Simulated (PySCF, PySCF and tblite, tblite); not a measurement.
# C₆H₉F₃O: conformers and averaged spectra

Aim: find the conformers of C₆H₉F₃O (`FC(F)(F)C1CCOCC1`), weigh them, and average their properties.

Computed with tblite 0.8.0 (tight binding) and PySCF 2.14.0 (DFT, with response routines of our own); each step states its level. Atoms count from 0 throughout.

## 1. The starting structure

19 atoms, charge 0, multiplicity 1; geometry from: MMFF94s geometry.

Bonds of the start (Å): C1–C4 1.52, C1–F2 1.34, C1–F3 1.35, C4–C5 1.54, C4–C9 1.54, C4–H10 1.09, C5–C6 1.52, C5–H11 1.10, C5–H12 1.09, C6–H13 1.09, C6–H14 1.10, C6–O7 1.42, C8–C9 1.51, C8–H15 1.09, C8–H16 1.10, C9–H17 1.10, C9–H18 1.09, F0–C1 1.36, O7–C8 1.43.

## 2. GFN2-xTB relaxation, conformer 1

The job: settings as JSON, then the geometry in Å.

```
{"job": {"xc": "GFN2-xTB", "basis": "xTB", "kind": "relax"}, "charge": 0, "multiplicity": 1}
F      2.684400     0.746400     1.202600
C      2.138700    -0.094100     0.285800
F      2.552400     0.299900    -0.925300
F      2.674400    -1.312600     0.514900
C      0.630300    -0.138900     0.421700
C      0.018700     1.253700     0.200400
C     -1.496100     1.183500     0.199600
O     -1.945300     0.262200    -0.779600
C     -1.492500    -1.074700    -0.535500
C      0.018700    -1.132800    -0.576600
H      0.377100    -0.472600     1.428200
H      0.360700     1.943400     0.982600
H      0.353900     1.653800    -0.753100
H     -1.913600     2.161100    -0.039600
H     -1.886300     0.894300     1.188200
H     -1.921800    -1.717600    -1.299900
H     -1.882700    -1.413600     0.432800
H      0.356900    -0.884800    -1.595100
H      0.362500    -2.147500    -0.359500
```

Command:

```bash
> OMP_NUM_THREADS=1 python ens_run.py task.json out
```

The driver reads the study from task.json and runs its stages one after another.

What it wrote:

```text
step      E/eV     max force
  0    -972.22284    0.921
  1    -972.25899    0.288
  2    -972.26960    0.267
  3    -972.27804    0.196
  4    -972.28254    0.137
  5    -972.28604    0.136
  6    -972.28858    0.097
  7    -972.28983    0.061
  8    -972.29026    0.037
  9    -972.29026    0.037
 10    -972.29040    0.035
 11    -972.29085    0.029
 12    -972.29099    0.033
 13    -972.29122    0.028
 14    -972.29133    0.026
 15    -972.29146    0.024
 16    -972.29159    0.026
 17    -972.29175    0.025
 18    -972.29189    0.024
 19    -972.29201    0.025
 20    -972.29213    0.027
 21    -972.29223    0.026
 22    -972.29234    0.025
 23    -972.29247    0.027
 24    -972.29260    0.033
 25    -972.29273    0.037
 26    -972.29283    0.031
 27    -972.29291    0.021
 28    -972.29299    0.020
 29    -972.29306    0.023
 30    -972.29314    0.024
 31    -972.29321    0.018
 32    -972.29329    0.020
 33    -972.29336    0.017
 34    -972.29341    0.018
 35    -972.29344    0.015
 36    -972.29348    0.014
 37    -972.29351    0.012
 38    -972.29352    0.007
 39    -972.29353    0.004
```

Relaxing gained 0.071 eV and moved the atoms by 0.04 Å on average (rms).

GFN2-xTB relaxation, conformer 2:

The job: settings as JSON, then the geometry in Å.

```
{"job": {"xc": "GFN2-xTB", "basis": "xTB", "kind": "relax"}, "charge": 0, "multiplicity": 1}
F      2.372300     1.524900    -0.268400
C      1.651600     0.453900    -0.683100
F      0.882500     0.835600    -1.694500
F      2.539900    -0.444600    -1.164700
C      0.861600    -0.143100     0.492300
C     -0.110500     0.880800     1.092400
C     -1.357600     1.073400     0.244800
O     -1.985100    -0.180000     0.016900
C     -1.160500    -1.089700    -0.718400
C      0.094900    -1.407200     0.072700
H      1.588900    -0.424000     1.254100
H     -0.416200     0.501200     2.081200
H      0.384400     1.845700     1.271900
H     -1.140000     1.561200    -0.708700
H     -2.074700     1.713300     0.787100
H     -0.947600    -0.666600    -1.694500
H     -1.738700    -2.001500    -0.876500
H      0.739600    -2.091600    -0.502200
H     -0.194800    -1.932500     0.990300
```

What it wrote:

```text
step      E/eV     max force
  0    -972.13202    0.973
  1    -972.17123    0.361
  2    -972.18423    0.260
  3    -972.19427    0.210
  4    -972.19954    0.189
  5    -972.20419    0.140
  6    -972.20724    0.112
  7    -972.20874    0.067
  8    -972.20930    0.060
  9    -972.20971    0.061
 10    -972.21019    0.060
 11    -972.21068    0.064
 12    -972.21101    0.036
 13    -972.21101    0.036
 14    -972.21113    0.032
 15    -972.21131    0.024
 16    -972.21137    0.022
 17    -972.21148    0.021
 18    -972.21155    0.026
 19    -972.21167    0.033
 20    -972.21182    0.036
 21    -972.21200    0.035
 22    -972.21216    0.030
 23    -972.21229    0.022
 24    -972.21241    0.024
 25    -972.21251    0.023
 26    -972.21258    0.014
 27    -972.21262    0.013
 28    -972.21265    0.011
 29    -972.21268    0.011
 30    -972.21271    0.011
 31    -972.21273    0.010
 32    -972.21276    0.012
 33    -972.21279    0.014
 34    -972.21281    0.012
 35    -972.21284    0.013
 36    -972.21287    0.013
 37    -972.21289    0.008
 38    -972.21289    0.005
 39    -972.21290    0.003
```

Gain 0.081 eV; displacement 0.04 Å root mean square.

## 3. GFN2-xTB relaxation, conformer 3

The job: settings as JSON, then the geometry in Å.

```
{"job": {"xc": "GFN2-xTB", "basis": "xTB", "kind": "relax"}, "charge": 0, "multiplicity": 1}
F      3.002800     0.081300    -0.444000
C      2.008100     0.800800     0.142600
F      2.213200     0.721600     1.491000
F      2.164600     2.094600    -0.224600
C      0.644200     0.274000    -0.234200
C      0.485800    -1.210800     0.116400
C     -0.964700    -1.593800     0.352800
O     -1.811300    -0.788700    -0.446100
C     -1.840400     0.568100    -0.028100
C     -0.479400     1.088800     0.410000
H      0.547200     0.374200    -1.333100
H      0.890700    -1.808600    -0.708300
H      1.074000    -1.482200     1.013100
H     -1.238100    -1.481300     1.408700
H     -1.127000    -2.638800     0.094600
H     -2.577500     0.683400     0.793000
H     -2.212700     1.160100    -0.875000
H     -0.397900     1.006300     1.498100
H     -0.391600     2.160100     0.175700
```

What it wrote:

```text
step      E/eV     max force
  0    -971.98891    1.234
  1    -972.04615    0.385
  2    -972.06122    0.319
  3    -972.07277    0.219
  4    -972.07688    0.165
  5    -972.08133    0.179
  6    -972.08397    0.129
  7    -972.08547    0.071
  8    -972.08604    0.043
  9    -972.08637    0.052
 10    -972.08670    0.043
 11    -972.08709    0.050
 12    -972.08749    0.040
 13    -972.08785    0.038
 14    -972.08785    0.038
 15    -972.08802    0.031
 16    -972.08837    0.033
 17    -972.08845    0.029
 18    -972.08865    0.029
 19    -972.08879    0.030
 20    -972.08901    0.033
 21    -972.08923    0.040
 22    -972.08948    0.050
 23    -972.08973    0.049
 24    -972.08999    0.039
 25    -972.09026    0.047
 26    -972.09057    0.050
 27    -972.09091    0.052
 28    -972.09124    0.050
 29    -972.09151    0.037
 30    -972.09170    0.038
 31    -972.09185    0.030
 32    -972.09202    0.044
 33    -972.09223    0.051
 34    -972.09246    0.048
 35    -972.09273    0.046
 36    -972.09302    0.043
 37    -972.09327    0.038
 38    -972.09345    0.029
 39    -972.09358    0.029
 40    -972.09369    0.026
 41    -972.09381    0.033
 42    -972.09390    0.026
 43    -972.09395    0.013
 44    -972.09397    0.012
 45    -972.09400    0.014
 46    -972.09403    0.017
 47    -972.09407    0.013
 48    -972.09412    0.016
 49    -972.09416    0.018
 50    -972.09422    0.020
 51    -972.09428    0.021
 52    -972.09436    0.021
 53    -972.09446    0.026
 54    -972.09460    0.031
 55    -972.09477    0.034
 56    -972.09496    0.033
 57    -972.09511    0.026
 58    -972.09520    0.023
 59    -972.09526    0.019
 60    -972.09533    0.017
 61    -972.09539    0.017
 62    -972.09544    0.018
 63    -972.09549    0.018
 64    -972.09554    0.017
 65    -972.09558    0.012
 66    -972.09561    0.017
 67    -972.09565    0.019
 68    -972.09569    0.017
 69    -972.09575    0.021
 70    -972.09581    0.021
 71    -972.09584    0.013
 72    -972.09586    0.008
 73    -972.09587    0.009
 74    -972.09588    0.008
 75    -972.09589    0.008
 76    -972.09589    0.005
 77    -972.09590    0.005
 78    -972.09590    0.004
 79    -972.09590    0.004
```

The energy fell by 0.107 eV, and the atoms moved 0.11 Å (root mean square).

## 4. DFT optimisation, start 1: PBE0-D3(BJ)/def2-SVP

The job: settings as JSON, then the geometry in Å.

```
{"job": {"kind": "geom", "xc": "PBE0", "basis": "def2-SVP", "d3": "d3bj", "grid": 1, "maxiter": 40}, "charge": 0, "multiplicity": 1}
F      2.678124     0.728877     1.219698
C      2.129804    -0.107048     0.322439
F      2.568638     0.287899    -0.880979
F      2.676565    -1.312944     0.549009
C      0.613008    -0.137551     0.419001
C      0.029437     1.256985     0.174707
C     -1.498576     1.164268     0.200912
O     -1.984009     0.248239    -0.750308
C     -1.500492    -1.053890    -0.526212
C      0.027412    -1.116565    -0.602526
H      0.373731    -0.470442     1.435913
H      0.373157     1.959093     0.934942
H      0.349365     1.614201    -0.806136
H     -1.945893     2.125733    -0.056030
H     -1.832811     0.871552     1.209200
H     -1.949443    -1.676025    -1.302005
H     -1.834720    -1.414163     0.459903
H      0.348334    -0.825821    -1.604748
H      0.368565    -2.133148    -0.404242
```

What it wrote:

```text
step      E/eV     max force
  0    -16537.74655   0.9950
  1    -16537.78672   0.2705
  2    -16537.78877   0.0474
  3    -16537.78897   0.0591
  4    -16537.78919   0.0180
```

Wall time 2.1 min (1 thread of Arm Neoverse V1, shared host); peak memory 0.78 GiB.

Relaxing gained 0.043 eV and moved the atoms by 0.02 Å on average (rms).

## 5. DFT optimisation, start 2: PBE0-D3(BJ)/def2-SVP

The job: settings as JSON, then the geometry in Å.

```
{"job": {"kind": "geom", "xc": "PBE0", "basis": "def2-SVP", "d3": "d3bj", "grid": 1, "maxiter": 40}, "charge": 0, "multiplicity": 1}
F      2.383120     1.507811    -0.254676
C      1.666811     0.443660    -0.658593
F      0.959953     0.856802    -1.718451
F      2.556463    -0.446948    -1.131891
C      0.852888    -0.143041     0.488588
C     -0.110733     0.885012     1.098056
C     -1.377940     1.044892     0.251457
O     -2.013581    -0.191887     0.029518
C     -1.189565    -1.072171    -0.697817
C      0.093129    -1.409556     0.069606
H      1.611989    -0.409779     1.234568
H     -0.399777     0.525589     2.086998
H      0.383267     1.850531     1.211915
H     -1.141690     1.523744    -0.709190
H     -2.104572     1.663137     0.782160
H     -0.948635    -0.637865    -1.678217
H     -1.780861    -1.977004    -0.851088
H      0.729999    -2.053629    -0.537714
H     -0.180067    -1.950046     0.977309
```

What it wrote:

```text
step      E/eV     max force
  0    -16537.68608   0.7413
  1    -16537.71915   0.3609
  2    -16537.72173   0.0399
  3    -16537.72159   0.0443
  4    -16537.72178   0.0155
```

It took 2.3 min on 1 thread of Arm Neoverse V1, shared host; peak memory 0.79 GiB.

The energy fell by 0.036 eV, and the atoms moved 0.02 Å (root mean square).

## 6. DFT optimisation, start 3: PBE0-D3(BJ)/def2-SVP

The job: settings as JSON, then the geometry in Å.

```
{"job": {"kind": "geom", "xc": "PBE0", "basis": "def2-SVP", "d3": "d3bj", "grid": 1, "maxiter": 40}, "charge": 0, "multiplicity": 1}
F      2.974511     0.087341    -0.508694
C      2.002085     0.797228     0.085094
F      2.275745     0.787109     1.399529
F      2.159011     2.067128    -0.322329
C      0.619638     0.257301    -0.232099
C      0.505959    -1.211250     0.200341
C     -0.987993    -1.587732     0.288006
O     -1.778969    -0.743782    -0.512494
C     -1.835603     0.573232    -0.009652
C     -0.462673     1.079725     0.469411
H      0.487213     0.337960    -1.316230
H      1.021413    -1.844137    -0.521875
H      0.978398    -1.348571     1.174273
H     -1.332545    -1.540766     1.330935
H     -1.155685    -2.598106    -0.086991
H     -2.560317     0.627720     0.816668
H     -2.207461     1.177402    -0.839757
H     -0.358979     0.951906     1.548813
H     -0.353550     2.139542     0.239601
```

What it wrote:

```text
step      E/eV     max force
  0    -16537.49838   0.8157
  1    -16537.53309   0.2788
  2    -16537.53256   0.0848
  3    -16537.53657   0.1142
  4    -16537.53671   0.0913
  5    -16537.53726   0.0335
  6    -16537.53736   0.0124
```

Run time: 2.4 min. Hardware: 1 thread of Arm Neoverse V1, shared host; peak memory 0.77 GiB.

The energy fell by 0.039 eV, and the atoms moved 0.08 Å (root mean square).

## 7. Shieldings, conformer 1: PBE0/pcSseg-1

The job: settings as JSON, then the geometry in Å.

```
{"job": {"xc": "PBE0", "basis": "pcSseg-1", "kind": "nmr", "pop": true}, "charge": 0, "multiplicity": 1}
F      2.658328     0.747232     1.204717
C      2.136615    -0.105629     0.315672
F      2.567321     0.270164    -0.894390
F      2.659322    -1.311669     0.566344
C      0.628173    -0.130247     0.394670
C      0.023582     1.256266     0.185018
C     -1.494550     1.163952     0.196084
O     -1.970725     0.251283    -0.754796
C     -1.496787    -1.049249    -0.533949
C      0.021371    -1.119973    -0.597244
H      0.398906    -0.467464     1.421656
H      0.368943     1.953664     0.963413
H      0.354597     1.653239    -0.788575
H     -1.946132     2.137797    -0.042272
H     -1.841797     0.874812     1.211437
H     -1.948646    -1.688670    -1.306030
H     -1.845874    -1.421170     0.453336
H      0.352374    -0.860903    -1.616186
H      0.365173    -2.144186    -0.386366
```

What it wrote:

```text
coarse grid: 16440 points
cycle   1  E = -607.8717551692  dE =  1.589e+00  |g| = 9.864e-01  |ddm| = 3.826e+00
cycle   2  E = -607.7097284515  dE =  1.620e-01  |g| = 1.437e+00  |ddm| = 1.531e+00
cycle   3  E = -608.0384643900  dE = -3.287e-01  |g| = 8.352e-02  |ddm| = 1.002e+00
cycle   4  E = -608.0394073899  dE = -9.430e-04  |g| = 4.933e-02  |ddm| = 9.766e-02
cycle   5  E = -608.0399012670  dE = -4.939e-04  |g| = 1.015e-02  |ddm| = 4.527e-02
cycle   6  E = -608.0399169526  dE = -1.569e-05  |g| = 3.208e-03  |ddm| = 8.331e-03
cycle   7  E = -608.0399187847  dE = -1.832e-06  |g| = 4.706e-04  |ddm| = 2.373e-03
final grid: 161616 points
cycle   8  E = -608.1309909954  dE = -6.540e-05  |g| = 1.236e-02  |ddm| = 3.411e-02
cycle   9  E = -608.1309614882  dE =  2.951e-05  |g| = 1.792e-02  |ddm| = 2.044e-02
cycle  10  E = -608.1310212911  dE = -5.980e-05  |g| = 1.157e-03  |ddm| = 1.234e-02
cycle  11  E = -608.1310215592  dE = -2.681e-07  |g| = 3.549e-04  |ddm| = 1.427e-03
cycle  12  E = -608.1310215829  dE = -2.370e-08  |g| = 9.855e-05  |ddm| = 3.946e-04
cycle  13  E = -608.1310215844  dE = -1.499e-09  |g| = 2.769e-05  |ddm| = 8.975e-05
cycle  14  E = -608.1310215845  dE = -1.212e-10  |g| = 6.852e-06  |ddm| = 2.068e-05
converged SCF energy = -608.1310215845

GIAO shielding tensors (ppm)
atom      isotropic    diamagn.    paramagn.     s11        s22        s33       span
  0 F      266.426     472.927    -206.501    176.365    275.938    346.976    170.612
  1 C       52.115     245.507    -193.391     46.795     50.547     59.005     12.210
  2 F      275.706     474.672    -198.966    191.730    290.940    344.447    152.717
  3 F      266.141     472.877    -206.735    176.016    274.604    347.805    171.789
  4 C      142.954     251.716    -108.763    131.947    133.336    163.577     31.630
  5 C      157.953     248.947     -90.994    151.380    158.495    163.985     12.605
  6 C      116.699     243.953    -127.254     91.703    101.774    156.621     64.918
  7 O      288.350     394.561    -106.211    230.306    297.722    337.021    106.715
  8 C      116.725     243.927    -127.202     91.695    101.781    156.699     65.004
  9 C      157.978     248.954     -90.976    151.448    158.255    164.230     12.782
 10 H       29.639      32.762      -3.123     26.597     29.193     33.128      6.530
 11 H       29.884      30.727      -0.843     24.836     29.071     35.744     10.908
 12 H       29.815      30.965      -1.150     25.497     29.399     34.548      9.051
 13 H       27.301      27.896      -0.595     22.521     26.338     33.043     10.522
 14 H       28.129      29.380      -1.251     23.078     27.737     33.572     10.495
 15 H       27.303      27.891      -0.588     22.528     26.337     33.044     10.516
 16 H       28.128      29.371      -1.243     23.072     27.734     33.578     10.505
 17 H       29.801      30.972      -1.170     25.457     29.428     34.520      9.063
 18 H       29.892      30.707      -0.815     24.867     29.046     35.761     10.895
```

Run time: 40 s. Hardware: 1 thread of Arm Neoverse V1, shared host; peak memory 1.1 GiB.

Key values: HOMO -7.65 eV, LUMO 1.30 eV; dipole 1.63 D.

## 8. Single-point energy, conformer 1: PBE0/def2-SVPD

The job, as its differences from that of step 7:

```diff
@@ -1,2 +1,2 @@
-{"job": {"xc": "PBE0", "basis": "pcSseg-1", "kind": "nmr", "pop": true}, "charge": 0, "multiplicity": 1}
+{"job": {"xc": "PBE0", "basis": "def2-SVPD", "kind": "sp"}, "charge": 0, "multiplicity": 1}
 F      2.658328     0.747232     1.204717
```

What it wrote:

```text
coarse grid: 16440 points
cycle   1  E = -607.5260655119  dE =  1.508e+00  |g| = 9.303e-01  |ddm| = 6.457e+00
cycle   2  E = -607.3687710121  dE =  1.573e-01  |g| = 1.359e+00  |ddm| = 2.842e+00
cycle   3  E = -607.6830133318  dE = -3.142e-01  |g| = 9.319e-02  |ddm| = 1.785e+00
cycle   4  E = -607.6842939593  dE = -1.281e-03  |g| = 5.043e-02  |ddm| = 2.158e-01
cycle   5  E = -607.6847992312  dE = -5.053e-04  |g| = 1.110e-02  |ddm| = 8.779e-02
cycle   6  E = -607.6848190645  dE = -1.983e-05  |g| = 3.216e-03  |ddm| = 2.584e-02
cycle   7  E = -607.6848211035  dE = -2.039e-06  |g| = 4.909e-04  |ddm| = 4.993e-03
final grid: 161616 points
cycle   8  E = -607.7756533458  dE = -6.476e-05  |g| = 1.176e-02  |ddm| = 1.926e-01
cycle   9  E = -607.7756251996  dE =  2.815e-05  |g| = 1.707e-02  |ddm| = 4.209e-02
cycle  10  E = -607.7756817766  dE = -5.658e-05  |g| = 1.142e-03  |ddm| = 2.406e-02
cycle  11  E = -607.7756820538  dE = -2.772e-07  |g| = 3.610e-04  |ddm| = 2.354e-03
cycle  12  E = -607.7756820797  dE = -2.592e-08  |g| = 9.143e-05  |ddm| = 7.681e-04
cycle  13  E = -607.7756820811  dE = -1.411e-09  |g| = 2.984e-05  |ddm| = 2.159e-04
cycle  14  E = -607.7756820813  dE = -1.548e-10  |g| = 6.585e-06  |ddm| = 5.471e-05
converged SCF energy = -607.7756820813
```

Wall time 32 s (1 thread of Arm Neoverse V1, shared host); peak memory 1.1 GiB.

In short: HOMO -7.73 eV, LUMO 0.59 eV; dipole 1.72 D.

## 9. Shieldings, conformer 2: PBE0/pcSseg-1

The job: settings as JSON, then the geometry in Å.

```
{"job": {"xc": "PBE0", "basis": "pcSseg-1", "kind": "nmr", "pop": false}, "charge": 0, "multiplicity": 1}
F      2.385311     1.511376    -0.230966
C      1.694386     0.444275    -0.649762
F      0.973025     0.839372    -1.710756
F      2.582482    -0.450368    -1.097040
C      0.852962    -0.135631     0.469188
C     -0.110815     0.889412     1.077311
C     -1.385270     1.043687     0.257793
O     -2.010721    -0.194491     0.042515
C     -1.202394    -1.076890    -0.691415
C      0.090354    -1.397541     0.048170
H      1.603162    -0.411856     1.227782
H     -0.387943     0.532109     2.081732
H      0.387568     1.862237     1.206776
H     -1.167091     1.538303    -0.708742
H     -2.107487     1.674701     0.796293
H     -0.982406    -0.656150    -1.691766
H     -1.790102    -1.994642    -0.840726
H      0.730774    -2.056097    -0.558502
H     -0.165596    -1.952554     0.964651
```

What it wrote:

```text
coarse grid: 16440 points
cycle   1  E = -607.8680854463  dE =  1.568e+00  |g| = 9.877e-01  |ddm| = 3.785e+00
cycle   2  E = -607.7058654723  dE =  1.622e-01  |g| = 1.440e+00  |ddm| = 1.534e+00
cycle   3  E = -608.0349303739  dE = -3.291e-01  |g| = 8.158e-02  |ddm| = 9.956e-01
cycle   4  E = -608.0358309761  dE = -9.006e-04  |g| = 4.916e-02  |ddm| = 9.350e-02
cycle   5  E = -608.0363263428  dE = -4.954e-04  |g| = 9.933e-03  |ddm| = 4.444e-02
cycle   6  E = -608.0363418842  dE = -1.554e-05  |g| = 2.962e-03  |ddm| = 8.418e-03
cycle   7  E = -608.0363433438  dE = -1.460e-06  |g| = 5.510e-04  |ddm| = 2.377e-03
final grid: 161616 points
cycle   8  E = -608.1277791542  dE = -6.365e-05  |g| = 1.196e-02  |ddm| = 3.223e-02
cycle   9  E = -608.1277506092  dE =  2.854e-05  |g| = 1.747e-02  |ddm| = 2.009e-02
cycle  10  E = -608.1278076322  dE = -5.702e-05  |g| = 1.075e-03  |ddm| = 1.216e-02
cycle  11  E = -608.1278078573  dE = -2.251e-07  |g| = 3.754e-04  |ddm| = 1.390e-03
cycle  12  E = -608.1278078843  dE = -2.700e-08  |g| = 8.652e-05  |ddm| = 3.939e-04
cycle  13  E = -608.1278078854  dE = -1.095e-09  |g| = 2.897e-05  |ddm| = 7.470e-05
cycle  14  E = -608.1278078856  dE = -1.253e-10  |g| = 5.407e-06  |ddm| = 2.015e-05
converged SCF energy = -608.1278078856

GIAO shielding tensors (ppm)
atom      isotropic    diamagn.    paramagn.     s11        s22        s33       span
  0 F      259.512     472.932    -213.420    168.899    263.360    346.278    177.379
  1 C       50.155     244.063    -193.908     45.422     46.068     58.974     13.552
  2 F      256.118     476.894    -220.777    183.374    265.928    319.051    135.678
  3 F      259.587     472.845    -213.258    169.001    263.218    346.541    177.540
  4 C      148.151     251.115    -102.964    139.446    139.633    165.373     25.928
  5 C      158.485     247.852     -89.367    149.255    161.365    164.835     15.579
  6 C      120.211     244.564    -124.353     96.585    103.398    160.651     64.066
  7 O      295.513     394.542     -99.030    240.123    303.201    343.214    103.091
  8 C      120.139     244.488    -124.349     96.531    103.289    160.598     64.067
  9 C      158.502     247.829     -89.326    149.458    161.209    164.841     15.383
 10 H       29.320      31.431      -2.111     25.904     27.387     34.669      8.765
 11 H       29.584      30.346      -0.762     25.338     27.416     35.998     10.659
 12 H       29.729      30.289      -0.560     24.855     29.232     35.100     10.245
 13 H       27.652      29.635      -1.983     23.722     27.722     31.512      7.790
 14 H       27.640      28.084      -0.444     22.907     26.538     33.473     10.566
 15 H       27.641      29.610      -1.969     23.700     27.700     31.522      7.823
 16 H       27.633      28.067      -0.434     22.906     26.531     33.462     10.556
 17 H       29.741      30.256      -0.515     24.904     29.193     35.126     10.222
 18 H       29.575      30.339      -0.764     25.304     27.422     35.998     10.694
```

Run time: 42 s. Hardware: 1 thread of Arm Neoverse V1, shared host; peak memory 1.2 GiB.

This run: HOMO -7.44 eV, LUMO 1.12 eV; dipole 1.38 D.

[end of part 1 of 3]
